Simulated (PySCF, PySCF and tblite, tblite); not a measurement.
# C₇H₇NO: a path driven as rotation about a bond, and NMR exchange, part 2 of 2

PySCF and tblite. Atoms count from 0. The steps go on from the part before.

## (10) Shieldings, start: PBE0/def2-SVP

What the job is given:

```
{"job": {"kind": "nmr", "xc": "PBE0", "basis": "def2-SVP", "pop": false}, "charge": 0, "multiplicity": 1}
C     -3.427507     1.403867     0.542949
C     -2.422252     0.756308     0.636780
N     -1.297945     0.043056     0.734961
C     -1.152223    -1.131978     1.413960
C      0.138939    -1.551790     1.280732
C      0.811867    -0.588574     0.483739
O      2.127177    -0.697092     0.152195
C      2.642157     0.340561    -0.642509
C     -0.094641     0.385692     0.158922
H     -4.307435     1.965695     0.463781
H     -1.976616    -1.574915     1.937021
H      0.578840    -2.436712     1.691605
H      2.564603     1.307963    -0.134106
H      2.121238     0.401773    -1.604403
H      3.690791     0.102793    -0.812184
H     -0.004590     1.282298    -0.420553
```

What it wrote:

```text
coarse grid: 14096 points
cycle   1  E = -399.9197849616  dE =  1.804e+00  |g| = 5.994e-01  |ddm| = 4.658e+00
cycle   2  E = -399.8063092658  dE =  1.135e-01  |g| = 9.416e-01  |ddm| = 1.503e+00
cycle   3  E = -399.9874766796  dE = -1.812e-01  |g| = 2.048e-01  |ddm| = 1.022e+00
cycle   4  E = -399.9974049010  dE = -9.928e-03  |g| = 6.784e-02  |ddm| = 2.367e-01
cycle   5  E = -399.9983579424  dE = -9.530e-04  |g| = 2.458e-02  |ddm| = 6.512e-02
cycle   6  E = -399.9984879220  dE = -1.300e-04  |g| = 6.406e-03  |ddm| = 2.676e-02
cycle   7  E = -399.9984972077  dE = -9.286e-06  |g| = 1.788e-03  |ddm| = 7.469e-03
final grid: 138264 points
cycle   8  E = -400.0616413913  dE = -3.094e-05  |g| = 1.040e-02  |ddm| = 3.615e-02
cycle   9  E = -400.0616105032  dE =  3.089e-05  |g| = 1.624e-02  |ddm| = 2.195e-02
cycle  10  E = -400.0616634890  dE = -5.299e-05  |g| = 2.177e-03  |ddm| = 1.485e-02
cycle  11  E = -400.0616646042  dE = -1.115e-06  |g| = 6.200e-04  |ddm| = 2.572e-03
cycle  12  E = -400.0616646916  dE = -8.740e-08  |g| = 1.811e-04  |ddm| = 6.376e-04
cycle  13  E = -400.0616646990  dE = -7.393e-09  |g| = 5.499e-05  |ddm| = 2.050e-04
cycle  14  E = -400.0616646998  dE = -7.308e-10  |g| = 1.954e-05  |ddm| = 7.611e-05
converged SCF energy = -400.0616646998

GIAO shielding tensors (ppm)
atom      isotropic    diamagn.    paramagn.     s11        s22        s33       span
  0 C      140.272     255.464    -115.191     71.829    114.194    234.794    162.965
  1 C      123.185     257.955    -134.769     37.068     39.104    293.384    256.316
  2 N      135.259     326.863    -191.604     81.160    129.204    195.412    114.252
  3 C       76.529     251.948    -175.419      7.110     77.155    145.321    138.212
  4 C       93.592     248.446    -154.854     31.928     80.598    168.250    136.321
  5 C       47.751     256.854    -209.102     -1.871     35.922    109.203    111.074
  6 O      272.349     391.818    -119.469    184.334    299.120    333.592    149.258
  7 C      141.715     243.400    -101.685    115.103    119.334    190.707     75.604
  8 C       95.453     258.609    -163.156     45.591     94.262    146.508    100.917
  9 H       29.846      35.276      -5.430     25.095     25.762     38.682     13.587
 10 H       25.328      28.983      -3.656     22.069     26.272     27.643      5.574
 11 H       25.952      30.952      -4.999     23.130     27.072     27.654      4.524
 12 H       28.383      29.928      -1.545     25.221     26.199     33.731      8.510
 13 H       28.383      30.873      -2.490     25.224     26.189     33.735      8.511
 14 H       27.844      27.246       0.598     23.454     26.175     33.902     10.449
 15 H       25.962      36.355     -10.393     21.969     26.475     29.442      7.473
```

Run time: 18 s. Hardware: 1 thread of Arm Neoverse V1, shared host; peak memory 0.83 GiB.

In short: HOMO -6.03 eV, LUMO 0.15 eV; dipole 1.25 D.

## (11) Single-point energy, saddle of leg 1: PBE0/def2-SVP

What the job is given:

```
{"job": {"kind": "sp", "xc": "PBE0", "basis": "def2-SVP", "pop": false}, "charge": 0, "multiplicity": 1}
C     -3.618688     1.290585     0.237920
C     -2.565017     0.718412     0.240216
N     -1.387586     0.085041     0.245626
C     -0.974467    -0.814235     1.189217
C      0.275625    -1.245973     0.855360
C      0.635253    -0.586327    -0.349137
O      1.804363    -0.766544    -1.048729
C      2.806132     0.180210    -0.745301
C     -0.406759     0.233830    -0.697397
H     -4.540924     1.786585     0.233308
H     -1.603908    -1.071312     2.018361
H      0.873793    -1.958084     1.387110
H      3.085585     0.139390     0.313782
H      2.479636     1.198265    -0.986358
H      3.667308    -0.079945    -1.358113
H     -0.530344     0.890101    -1.535865
```

What it wrote:

```text
coarse grid: 14096 points
cycle   1  E = -399.9119225204  dE =  1.784e+00  |g| = 6.128e-01  |ddm| = 4.651e+00
cycle   2  E = -399.8081643935  dE =  1.038e-01  |g| = 9.279e-01  |ddm| = 1.617e+00
cycle   3  E = -399.9825420685  dE = -1.744e-01  |g| = 2.054e-01  |ddm| = 1.072e+00
cycle   4  E = -399.9923380557  dE = -9.796e-03  |g| = 7.263e-02  |ddm| = 2.336e-01
cycle   5  E = -399.9934704940  dE = -1.132e-03  |g| = 2.128e-02  |ddm| = 6.884e-02
cycle   6  E = -399.9935679526  dE = -9.746e-05  |g| = 5.468e-03  |ddm| = 2.479e-02
cycle   7  E = -399.9935745685  dE = -6.616e-06  |g| = 1.733e-03  |ddm| = 6.424e-03
final grid: 138264 points
cycle   8  E = -400.0559001460  dE = -2.899e-05  |g| = 9.646e-03  |ddm| = 3.220e-02
cycle   9  E = -400.0558805849  dE =  1.956e-05  |g| = 1.396e-02  |ddm| = 1.995e-02
cycle  10  E = -400.0559195100  dE = -3.893e-05  |g| = 1.831e-03  |ddm| = 1.293e-02
cycle  11  E = -400.0559202658  dE = -7.557e-07  |g| = 5.776e-04  |ddm| = 2.200e-03
cycle  12  E = -400.0559203435  dE = -7.775e-08  |g| = 1.544e-04  |ddm| = 6.028e-04
cycle  13  E = -400.0559203488  dE = -5.273e-09  |g| = 4.667e-05  |ddm| = 1.807e-04
cycle  14  E = -400.0559203493  dE = -5.094e-10  |g| = 1.856e-05  |ddm| = 6.757e-05
converged SCF energy = -400.0559203493
```

Wall time 9.1 s (1 thread of Arm Neoverse V1, shared host); peak memory 0.61 GiB.

Key values: HOMO -6.40 eV, LUMO 0.01 eV; dipole 1.52 D.

## (12) Shieldings, end: PBE0/def2-SVP

What the job is given:

```
{"job": {"kind": "nmr", "xc": "PBE0", "basis": "def2-SVP", "pop": false}, "charge": 0, "multiplicity": 1}
C     -3.963224     0.775999     0.544904
C     -2.791224     0.521940     0.551516
N     -1.486209     0.236561     0.566201
C     -0.813485    -0.345959     1.599026
C      0.500261    -0.475997     1.243456
C      0.630927     0.052135    -0.066599
O      1.743728     0.146920    -0.849563
C      2.934385    -0.346272    -0.287566
C     -0.609035     0.484725    -0.460805
H     -4.986200     0.999134     0.535798
H     -1.316306    -0.622275     2.504745
H      1.273477    -0.899707     1.852315
H      2.858009    -1.415237    -0.060558
H      3.201929     0.196517     0.625590
H      3.707520    -0.191528    -1.038384
H     -0.924000     0.940955    -1.376044
```

What it wrote:

```text
coarse grid: 14096 points
cycle   1  E = -399.9195056695  dE =  1.802e+00  |g| = 5.974e-01  |ddm| = 4.644e+00
cycle   2  E = -399.8282631499  dE =  9.124e-02  |g| = 8.904e-01  |ddm| = 1.432e+00
cycle   3  E = -399.9861765241  dE = -1.579e-01  |g| = 2.035e-01  |ddm| = 9.270e-01
cycle   4  E = -399.9958452467  dE = -9.669e-03  |g| = 6.983e-02  |ddm| = 2.343e-01
cycle   5  E = -399.9968934282  dE = -1.048e-03  |g| = 2.175e-02  |ddm| = 6.591e-02
cycle   6  E = -399.9969936141  dE = -1.002e-04  |g| = 5.379e-03  |ddm| = 2.404e-02
cycle   7  E = -399.9969999523  dE = -6.338e-06  |g| = 1.539e-03  |ddm| = 6.243e-03
final grid: 138264 points
cycle   8  E = -400.0594907004  dE = -3.605e-05  |g| = 1.066e-02  |ddm| = 4.169e-02
cycle   9  E = -400.0594621829  dE =  2.852e-05  |g| = 1.615e-02  |ddm| = 2.208e-02
cycle  10  E = -400.0595142829  dE = -5.210e-05  |g| = 2.059e-03  |ddm| = 1.435e-02
cycle  11  E = -400.0595152210  dE = -9.381e-07  |g| = 6.731e-04  |ddm| = 2.304e-03
cycle  12  E = -400.0595153281  dE = -1.071e-07  |g| = 1.606e-04  |ddm| = 7.022e-04
cycle  13  E = -400.0595153339  dE = -5.802e-09  |g| = 4.626e-05  |ddm| = 1.934e-04
cycle  14  E = -400.0595153343  dE = -4.834e-10  |g| = 2.010e-05  |ddm| = 7.158e-05
converged SCF energy = -400.0595153343

GIAO shielding tensors (ppm)
atom      isotropic    diamagn.    paramagn.     s11        s22        s33       span
  0 C      139.738     254.896    -115.158     71.960    112.220    235.035    163.075
  1 C      123.320     256.573    -133.253     37.099     38.792    294.069    256.971
  2 N      131.106     326.838    -195.732     70.465    124.912    197.943    127.478
  3 C       77.981     253.011    -175.030     10.807     78.662    144.473    133.666
  4 C       98.595     253.500    -154.905     31.561     86.668    177.556    145.995
  5 C       49.173     256.408    -207.235     -1.766     40.358    108.927    110.693
  6 O      280.125     393.737    -113.611    191.184    315.822    333.370    142.186
  7 C      141.827     240.988     -99.161    116.184    120.016    189.280     73.096
  8 C       91.358     254.022    -162.664     38.797     94.325    140.952    102.155
  9 H       29.831      34.893      -5.062     25.056     25.726     38.709     13.653
 10 H       25.382      30.163      -4.781     21.994     26.562     27.589      5.594
 11 H       26.108      33.303      -7.196     22.994     26.915     28.415      5.421
 12 H       28.259      28.990      -0.731     25.011     25.905     33.860      8.849
 13 H       28.259      28.562      -0.304     25.007     25.912     33.857      8.850
 14 H       27.890      27.025       0.865     23.565     26.233     33.871     10.306
 15 H       25.559      33.716      -8.157     21.805     26.787     28.085      6.280
```

It took 18 s on 1 thread of Arm Neoverse V1, shared host; peak memory 0.87 GiB.

This run: HOMO -5.88 eV, LUMO 0.06 eV; dipole 1.21 D.

## (13) Second level: PBE0/def2-SVP + D3(BJ)

What the job is given:

```
{"job": {"smiles": "C#Cn1ccc(OC)c1", "charge": 0, "mult": 1, "motion": "rotation", "what": "aryl ether", "atoms": [5, 6], "drives": [{"terms": [["t", [4, 5, 6, 7], 0.5], ["t", [8, 5, 6, 7], 0.5]], "by": 180, "n": 12}], "study": "path", "level": {"kind": "nmr", "xc": "PBE0", "basis": "def2-SVP", "wide": true}, "fields": [300, 400, 900], "first": 5, "seed": 584, "kind": "pathvar"}, "charge": 0, "multiplicity": 1}
C     -3.427507     1.403867     0.542949
C     -2.422252     0.756308     0.636780
N     -1.297945     0.043056     0.734961
C     -1.152223    -1.131978     1.413960
C      0.138939    -1.551790     1.280732
C      0.811867    -0.588574     0.483739
O      2.127177    -0.697092     0.152195
C      2.642157     0.340561    -0.642509
C     -0.094641     0.385692     0.158922
H     -4.307435     1.965695     0.463781
H     -1.976616    -1.574915     1.937021
H      0.578840    -2.436712     1.691605
H      2.564603     1.307963    -0.134106
H      2.121238     0.401773    -1.604403
H      3.690791     0.102793    -0.812184
H     -0.004590     1.282298    -0.420553
```

What it wrote:

```text
stationary points (kcal/mol above the start)
  n  kind          group   xTB      DFT    lowest mode
  0  minimum      Cs       0.00     0.00      98.6
  1  saddle       C1       3.55     3.63     -64.3
  2  minimum      Cs       0.62     1.36      65.5

GFN2-xTB energies: T/K, barrier G, reaction G (kcal/mol), k forward, k back (1/s)
 150.00     3.34     0.62   8.55e+07   6.92e+08
 200.00     3.41     0.64   1.56e+09   7.76e+09
 250.00     3.50     0.66      9e+09   3.37e+10
 298.15     3.61     0.67   2.81e+10   8.77e+10
 350.00     3.73     0.69   6.79e+10   1.84e+11
 400.00     3.87     0.72   1.28e+11   3.16e+11
 500.00     4.16     0.76   3.15e+11   6.79e+11

PBE0/pcSseg-1 + D3(BJ) energies: T/K, barrier G, reaction G (kcal/mol), k forward, k back (1/s)
 150.00     2.90     1.37   3.74e+08   3.68e+10
 200.00     2.97     1.38   4.71e+09   1.53e+11
 250.00     3.06     1.40   2.18e+10   3.66e+11
 298.15     3.17     1.42   5.91e+10   6.48e+11
 350.00     3.29     1.44   1.28e+11   1.01e+12
 400.00     3.43     1.46   2.23e+11    1.4e+12
 500.00     3.72     1.51   4.91e+11   2.24e+12

PBE0/def2-SVP + D3(BJ) energies: T/K, barrier G, reaction G (kcal/mol), k forward, k back (1/s)
 150.00     3.42     1.36   6.53e+07   6.33e+09
 200.00     3.49     1.38   1.27e+09   4.08e+10
 250.00     3.59     1.40   7.65e+09   1.27e+11
 298.15     3.69     1.41   2.46e+10   2.67e+11
 350.00     3.82     1.43   6.05e+10   4.76e+11
 400.00     3.95     1.46   1.16e+11   7.25e+11
 500.00     4.25     1.50   2.91e+11   1.32e+12
```

Run time: 2.2 min. Hardware: 1 thread of Arm Neoverse V1, shared host; peak memory 0.89 GiB. This counts the runs that the step sums up.

Barriers by level (kcal/mol; entropies in cal/(mol K)). Zero-point and thermal terms come from xTB in every row. ΔG‡ leaves symmetry out; the rate counts equivalent paths (a factor of 2); effective ΔG‡, where given, is the barrier that would give that rate by Eyring's equation alone:

| level | ΔE‡ | with zero-point | ΔH‡ | ΔS‡ | ΔG‡ (298 K) | ΔE of reaction | k at 298 K (1/s) | effective ΔG‡ |
| --- | --- | --- | --- | --- | --- | --- | --- | --- |
| GFN2-xTB | 3.55 | 3.23 | 2.82 | -2.6 | 3.61 | 0.62 | 2.8e+10 | 3.20 |
| PBE0/pcSseg-1 + D3(BJ) | 3.11 | 2.79 | 2.38 | -2.6 | 3.17 | 1.37 | 5.9e+10 | 2.76 |
| PBE0/def2-SVP + D3(BJ) | 3.63 | 3.31 | 2.90 | -2.6 | 3.69 | 1.36 | 2.5e+10 | 3.28 |

## (14) Outcome

This closing draws on all 2 parts.

| quantity | value |
| --- | --- |
| barrier (PBE0/pcSseg-1 + D3(BJ)) | ΔE‡ 3.1, ΔG‡(298 K) 3.2 kcal/mol |
| barrier (GFN2-xTB) | ΔE‡ 3.5 kcal/mol |
| rate at 298 K | 5.9e+10 s⁻¹ |
| end of the path | 1.4 kcal/mol from the start |

What this shows: DFT puts the top 3.1 kcal/mol above the start (xTB: 3.5); the rate from the DFT barrier is 5.9e+10 s⁻¹ at 298 K. An error of 1.4 kcal/mol changes that rate tenfold. PBE0/def2-SVP + D3(BJ) moves the barrier from 3.1 to 3.6 kcal/mol.
